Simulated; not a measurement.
# Ba4As2O, 7 atoms: how the time falls with more hardware

To be measured: the time of a single point at PBE-D3(BJ) on Ba4As2O, and how the time changes with the share of the machine.

Program: an electronic-structure code (single point, PBE-D3(BJ), plane waves PAW). Host: Intel Xeon 6975P-C (Granite Rapids), 96 cores, 190 hardware threads, 362 GiB; it was booked for these runs alone, one at a time. Each run is timed once from launch to exit, start-up included.

## Step 1: The system

The cell holds 7 atoms in 236 Å³, with the atoms displaced at random so that no symmetry is left.

## Step 2: The reference run

input.yaml reads:

```yaml
crystal:
  lattice:
    - [-2.601072, 2.601072, 8.702198]
    - [2.601072, -2.601072, 8.702198]
    - [2.601072, 2.601072, -8.702198]
  atoms:
    - { symbol: Ba, position: [0.664751, 0.672401, -0.007217] }
    - { symbol: Ba, position: [0.317005, 0.323967, 0.001021] }
    - { symbol: Ba, position: [0.495236, 0.001164, 0.488776] }
    - { symbol: Ba, position: [-0.003842, 0.503950, 0.506668] }
    - { symbol: As, position: [0.866507, 0.866772, 0.005391] }
    - { symbol: As, position: [0.137937, 0.142614, 0.000146] }
    - { symbol: O, position: [0.497179, 0.502725, -0.003094] }
kpoints:
  mp_grid: { grid: [3, 3, 4] }
basis: { ecutwfc: 700 }
hamiltonian:
  xc: pbe
  dispersion: d3bj
scf:
  occupations: { method: fermi_dirac, width: 0.1 }
```

Started as:

```
$ dft run input.yaml --threads 96 --backend cpu --events-out ev --progress --plain --runs-dir out
```

The log of the run (excerpt; [...] marks lines left out):

```text
basis.fft_grid_basis auto: the FFT boxes are laid along the combinations [[1, 0, 1], [0, 1, 1], [0, 0, 1]] of the cell's own vectors, 5.202, 5.202 and 9.448 Å long. The dense box has 45×45×90 points. Along the cell's own vectors, as sized, it would have 90×90×
[...]
Pseudopotentials: kind: paw
Pseudopotential: Ba, paw, valence charge 10, recommended cutoff 420 eV (normal), Ba.paw
Pseudopotential: As, paw, valence charge 15, recommended cutoff 420 eV (normal), As.paw
Pseudopotential: O, paw, valence charge 6, recommended cutoff 420 eV (normal), O.paw
Functional definition: PBE
[...]
Crystal: 7 atoms, lattice volume = 235.502 Å³
Basis set: ecut = 700 eV, 9925 PW (Γ), FFT grids on a1+a3, a2+a3, a3
Bands: 45, of which v1, the nominal top of the filled ones, is band 38 counted from 1 (37 counted from 0)
Symmetry: 1 space group operations
Space group: P1 (ITA 1), of the structure as read, at distance tolerance 6.2e-5 Å
k-points: 19 of 36 (time reversal used)
[...]
SCF iter   1: F=—  HF=-34087.930291 eV  |F-HF|=—  |Δ(HF+E_count)|=         —  Δρ=1.06e-3  dr2=4.78e-3  ethr=1.77e-3  ⟨swp⟩=11.0  Hψ=4559  notcnv=0
[...]
SCF iter   7: F=-34087.931631 eV  HF=-34087.931631 eV  |F-HF|=1.60e-8  |Δ(HF+E_count)|=   6.38e-7  Δρ=3.81e-6  dr2=8.21e-8  ethr=3.10e-10  ⟨swp⟩=3.0  Hψ=1856  notcnv=0
[...]
SCF converged after 7 iterations
Free energy (F): -34087.931631 eV
[...]
E sigma→0 (E₀):  -34087.931113 eV
Entropy (-TS):   -0.001036 eV (-0.148 meV/atom)
Fermi energy:    8.333114 eV
[...]
```

Wall time 0.7 s, CPU time 43 s, peak memory 2.7 GiB, 7 SCF iterations in all (96 threads).

Size of the job: 19 k-points, 9925 plane waves, 45 bands, 76 valence electrons, 1 symmetry operation.

## Step 3: On 64 threads

input.yaml is that of step 2.

Started as:

```
$ dft run input.yaml --threads 64 --backend cpu --events-out ev --progress --plain --runs-dir out
```

The log of the run (excerpt; [...] marks lines left out):

```text
basis.fft_grid_basis auto: the FFT boxes are laid along the combinations [[1, 0, 1], [0, 1, 1], [0, 0, 1]] of the cell's own vectors, 5.202, 5.202 and 9.448 Å long. The dense box has 45×45×90 points. Along the cell's own vectors, as sized, it would have 90×90×
pinning: not binding workers (pin `auto` leaves the workers unbound: the CPU quota is narrower than the CPUs that the planning thread may run on, so engines sharing the machine would bind the same CPUs; pin `on` binds them even so)
[...]
Pseudopotentials: kind: paw
Pseudopotential: Ba, paw, valence charge 10, recommended cutoff 420 eV (normal), Ba.paw
Pseudopotential: As, paw, valence charge 15, recommended cutoff 420 eV (normal), As.paw
Pseudopotential: O, paw, valence charge 6, recommended cutoff 420 eV (normal), O.paw
Functional definition: PBE
[...]
Crystal: 7 atoms, lattice volume = 235.502 Å³
Basis set: ecut = 700 eV, 9925 PW (Γ), FFT grids on a1+a3, a2+a3, a3
Bands: 45, of which v1, the nominal top of the filled ones, is band 38 counted from 1 (37 counted from 0)
Symmetry: 1 space group operations
Space group: P1 (ITA 1), of the structure as read, at distance tolerance 6.2e-5 Å
k-points: 19 of 36 (time reversal used)
[...]
SCF iter   1: F=—  HF=-34087.930291 eV  |F-HF|=—  |Δ(HF+E_count)|=         —  Δρ=1.06e-3  dr2=4.78e-3  ethr=1.77e-3  ⟨swp⟩=11.0  Hψ=4559  notcnv=0
[...]
SCF iter   7: F=-34087.931631 eV  HF=-34087.931631 eV  |F-HF|=1.61e-8  |Δ(HF+E_count)|=   6.38e-7  Δρ=3.81e-6  dr2=8.22e-8  ethr=3.10e-10  ⟨swp⟩=3.0  Hψ=1856  notcnv=0
[...]
SCF converged after 7 iterations
Free energy (F): -34087.931631 eV
[...]
E sigma→0 (E₀):  -34087.931113 eV
Entropy (-TS):   -0.001036 eV (-0.148 meV/atom)
Fermi energy:    8.333114 eV
[...]
```

Wall time 0.82 s, CPU time 39 s, peak memory 2.5 GiB, 7 SCF iterations in all (64 threads).

## Step 4: On 32 threads

input.yaml is that of step 3.

Started as:

```
$ dft run input.yaml --threads 32 --backend cpu --events-out ev --progress --plain --runs-dir out
```

The log of the run (excerpt; [...] marks lines left out):

```text
basis.fft_grid_basis auto: the FFT boxes are laid along the combinations [[1, 0, 1], [0, 1, 1], [0, 0, 1]] of the cell's own vectors, 5.202, 5.202 and 9.448 Å long. The dense box has 45×45×90 points. Along the cell's own vectors, as sized, it would have 90×90×
pinning: not binding workers (pin `auto` leaves the workers unbound: the CPU quota is narrower than the CPUs that the planning thread may run on, so engines sharing the machine would bind the same CPUs; pin `on` binds them even so)
[...]
Pseudopotentials: kind: paw
Pseudopotential: Ba, paw, valence charge 10, recommended cutoff 420 eV (normal), Ba.paw
Pseudopotential: As, paw, valence charge 15, recommended cutoff 420 eV (normal), As.paw
Pseudopotential: O, paw, valence charge 6, recommended cutoff 420 eV (normal), O.paw
Functional definition: PBE
[...]
Crystal: 7 atoms, lattice volume = 235.502 Å³
Basis set: ecut = 700 eV, 9925 PW (Γ), FFT grids on a1+a3, a2+a3, a3
[...]
SCF iter   6: F=—  HF=-34087.931631 eV  |F-HF|=—  |Δ(HF+E_count)|=   2.39e-7  Δρ=1.72e-5  dr2=8.42e-7  ethr=1.02e-8  ⟨swp⟩=2.0  Hψ=1577  notcnv=0
SCF iter   7: F=-34087.931631 eV  HF=-34087.931631 eV  |F-HF|=1.61e-8  |Δ(HF+E_count)|=   6.38e-7  Δρ=3.81e-6  dr2=8.22e-8  ethr=3.10e-10  ⟨swp⟩=3.0  Hψ=1856  notcnv=0
[...]
SCF converged after 7 iterations
Free energy (F): -34087.931631 eV
[...]
E sigma→0 (E₀):  -34087.931113 eV
Entropy (-TS):   -0.001036 eV (-0.148 meV/atom)
Fermi energy:    8.333114 eV
[...]
```

Wall time 0.86 s, CPU time 22 s, peak memory 2.3 GiB, 7 SCF iterations in all (32 threads).

## Step 5: On 16 threads

input.yaml is that of step 4.

Started as:

```
$ dft run input.yaml --threads 16 --backend cpu --events-out ev --progress --plain --runs-dir out
```

The log of the run (excerpt; [...] marks lines left out):

```text
basis.fft_grid_basis auto: the FFT boxes are laid along the combinations [[1, 0, 1], [0, 1, 1], [0, 0, 1]] of the cell's own vectors, 5.202, 5.202 and 9.448 Å long. The dense box has 45×45×90 points. Along the cell's own vectors, as sized, it would have 90×90×
pinning: not binding workers (pin `auto` leaves the workers unbound: the CPU quota is narrower than the CPUs that the planning thread may run on, so engines sharing the machine would bind the same CPUs; pin `on` binds them even so)
[...]
Pseudopotentials: kind: paw
Pseudopotential: Ba, paw, valence charge 10, recommended cutoff 420 eV (normal), Ba.paw
Pseudopotential: As, paw, valence charge 15, recommended cutoff 420 eV (normal), As.paw
Pseudopotential: O, paw, valence charge 6, recommended cutoff 420 eV (normal), O.paw
Functional definition: PBE
[...]
Crystal: 7 atoms, lattice volume = 235.502 Å³
Basis set: ecut = 700 eV, 9925 PW (Γ), FFT grids on a1+a3, a2+a3, a3
[...]
SCF iter   6: F=—  HF=-34087.931631 eV  |F-HF|=—  |Δ(HF+E_count)|=   2.39e-7  Δρ=1.72e-5  dr2=8.42e-7  ethr=1.02e-8  ⟨swp⟩=2.0  Hψ=1577  notcnv=0
SCF iter   7: F=-34087.931631 eV  HF=-34087.931631 eV  |F-HF|=1.60e-8  |Δ(HF+E_count)|=   6.38e-7  Δρ=3.81e-6  dr2=8.21e-8  ethr=3.10e-10  ⟨swp⟩=3.0  Hψ=1856  notcnv=0
[...]
SCF converged after 7 iterations
Free energy (F): -34087.931631 eV
[...]
E sigma→0 (E₀):  -34087.931113 eV
Entropy (-TS):   -0.001036 eV (-0.148 meV/atom)
Fermi energy:    8.333114 eV
[...]
```

Wall time 1.3 s, CPU time 17 s, peak memory 2.1 GiB, 7 SCF iterations in all (16 threads).

## Step 6: On 8 threads

input.yaml is that of step 5.

Started as:

```
$ dft run input.yaml --threads 8 --backend cpu --events-out ev --progress --plain --runs-dir out
```

The log of the run (excerpt; [...] marks lines left out):

```text
basis.fft_grid_basis auto: the FFT boxes are laid along the combinations [[1, 0, 1], [0, 1, 1], [0, 0, 1]] of the cell's own vectors, 5.202, 5.202 and 9.448 Å long. The dense box has 45×45×90 points. Along the cell's own vectors, as sized, it would have 90×90×
pinning: not binding workers (pin `auto` leaves the workers unbound: the CPU quota is narrower than the CPUs that the planning thread may run on, so engines sharing the machine would bind the same CPUs; pin `on` binds them even so)
[...]
Pseudopotentials: kind: paw
Pseudopotential: Ba, paw, valence charge 10, recommended cutoff 420 eV (normal), Ba.paw
Pseudopotential: As, paw, valence charge 15, recommended cutoff 420 eV (normal), As.paw
Pseudopotential: O, paw, valence charge 6, recommended cutoff 420 eV (normal), O.paw
Functional definition: PBE
[...]
Crystal: 7 atoms, lattice volume = 235.502 Å³
Basis set: ecut = 700 eV, 9925 PW (Γ), FFT grids on a1+a3, a2+a3, a3
[...]
SCF iter   6: F=—  HF=-34087.931631 eV  |F-HF|=—  |Δ(HF+E_count)|=   2.39e-7  Δρ=1.72e-5  dr2=8.42e-7  ethr=1.02e-8  ⟨swp⟩=2.0  Hψ=1577  notcnv=0
SCF iter   7: F=-34087.931631 eV  HF=-34087.931631 eV  |F-HF|=1.59e-8  |Δ(HF+E_count)|=   6.38e-7  Δρ=3.80e-6  dr2=8.20e-8  ethr=3.10e-10  ⟨swp⟩=3.0  Hψ=1856  notcnv=0
[...]
SCF converged after 7 iterations
Free energy (F): -34087.931631 eV
[...]
E sigma→0 (E₀):  -34087.931113 eV
Entropy (-TS):   -0.001036 eV (-0.148 meV/atom)
Fermi energy:    8.333114 eV
[...]
```

Wall time 2 s, CPU time 15 s, peak memory 1.5 GiB, 7 SCF iterations in all (8 threads).

## Step 7: On 4 threads

input.yaml is that of step 6.

Started as:

```
$ dft run input.yaml --threads 4 --backend cpu --events-out ev --progress --plain --runs-dir out
```

The log of the run (excerpt; [...] marks lines left out):

```text
basis.fft_grid_basis auto: the FFT boxes are laid along the combinations [[1, 0, 1], [0, 1, 1], [0, 0, 1]] of the cell's own vectors, 5.202, 5.202 and 9.448 Å long. The dense box has 45×45×90 points. Along the cell's own vectors, as sized, it would have 90×90×
pinning: not binding workers (pin `auto` leaves the workers unbound: the CPU quota is narrower than the CPUs that the planning thread may run on, so engines sharing the machine would bind the same CPUs; pin `on` binds them even so)
[...]
Pseudopotentials: kind: paw
Pseudopotential: Ba, paw, valence charge 10, recommended cutoff 420 eV (normal), Ba.paw
Pseudopotential: As, paw, valence charge 15, recommended cutoff 420 eV (normal), As.paw
Pseudopotential: O, paw, valence charge 6, recommended cutoff 420 eV (normal), O.paw
Functional definition: PBE
[...]
Crystal: 7 atoms, lattice volume = 235.502 Å³
Basis set: ecut = 700 eV, 9925 PW (Γ), FFT grids on a1+a3, a2+a3, a3
[...]
SCF iter   6: F=—  HF=-34087.931631 eV  |F-HF|=—  |Δ(HF+E_count)|=   2.39e-7  Δρ=1.72e-5  dr2=8.42e-7  ethr=1.02e-8  ⟨swp⟩=2.0  Hψ=1577  notcnv=0
SCF iter   7: F=-34087.931631 eV  HF=-34087.931631 eV  |F-HF|=1.59e-8  |Δ(HF+E_count)|=   6.38e-7  Δρ=3.80e-6  dr2=8.20e-8  ethr=3.10e-10  ⟨swp⟩=3.0  Hψ=1856  notcnv=0
[...]
SCF converged after 7 iterations
Free energy (F): -34087.931631 eV
[...]
E sigma→0 (E₀):  -34087.931113 eV
Entropy (-TS):   -0.001036 eV (-0.148 meV/atom)
Fermi energy:    8.333114 eV
[...]
```

Wall time 3.8 s, CPU time 15 s, peak memory 1.1 GiB, 7 SCF iterations in all (4 threads).

## Step 8: On 2 threads

input.yaml is that of step 7.

Started as:

```
$ dft run input.yaml --threads 2 --backend cpu --events-out ev --progress --plain --runs-dir out
```

The log of the run (excerpt; [...] marks lines left out):

```text
basis.fft_grid_basis auto: the FFT boxes are laid along the combinations [[1, 0, 1], [0, 1, 1], [0, 0, 1]] of the cell's own vectors, 5.202, 5.202 and 9.448 Å long. The dense box has 45×45×90 points. Along the cell's own vectors, as sized, it would have 90×90×
pinning: not binding workers (pin `auto` leaves the workers unbound: the CPU quota is narrower than the CPUs that the planning thread may run on, so engines sharing the machine would bind the same CPUs; pin `on` binds them even so)
[...]
Pseudopotentials: kind: paw
Pseudopotential: Ba, paw, valence charge 10, recommended cutoff 420 eV (normal), Ba.paw
Pseudopotential: As, paw, valence charge 15, recommended cutoff 420 eV (normal), As.paw
Pseudopotential: O, paw, valence charge 6, recommended cutoff 420 eV (normal), O.paw
Functional definition: PBE
[...]
Crystal: 7 atoms, lattice volume = 235.502 Å³
Basis set: ecut = 700 eV, 9925 PW (Γ), FFT grids on a1+a3, a2+a3, a3
[...]
SCF iter   6: F=—  HF=-34087.931631 eV  |F-HF|=—  |Δ(HF+E_count)|=   2.39e-7  Δρ=1.72e-5  dr2=8.42e-7  ethr=1.02e-8  ⟨swp⟩=2.0  Hψ=1577  notcnv=0
SCF iter   7: F=-34087.931631 eV  HF=-34087.931631 eV  |F-HF|=1.59e-8  |Δ(HF+E_count)|=   6.38e-7  Δρ=3.80e-6  dr2=8.20e-8  ethr=3.10e-10  ⟨swp⟩=3.0  Hψ=1856  notcnv=0
[...]
SCF converged after 7 iterations
Free energy (F): -34087.931631 eV
[...]
E sigma→0 (E₀):  -34087.931113 eV
Entropy (-TS):   -0.001036 eV (-0.148 meV/atom)
Fermi energy:    8.333114 eV
[...]
```

Wall time 7 s, CPU time 14 s, peak memory 0.89 GiB, 7 SCF iterations in all (2 threads).

## Step 9: Scaling over threads

```tsv
threads	wall time	speed-up	efficiency	CPU time
1	14 s	1	100 %	14 s
2	7 s	1.9	97 %	14 s
4	3.8 s	3.6	90 %	15 s
8	2 s	6.6	83 %	15 s
16	1.3 s	11	68 %	17 s
32	0.86 s	16	49 %	22 s
64	0.82 s	17	26 %	39 s
96	0.7 s	19	20 %	43 s
```

## Step 10: Results

| quantity | value |
| --- | --- |
| reference | 0.7 s on 96 threads |
| fastest over threads | 0.7 s on 96 |
| speed-up from 1 to 96 threads | 19 (20 % efficient) |

In words: Going from 1 to 96 threads cuts the time by a factor of 19, 20 % of the ideal. Efficiency stays over one half up to 16 threads among the points run; beyond that, several jobs side by side use the machine better. At a few seconds, start-up and serial parts weigh heavily. The figures hold for this build, input and host.
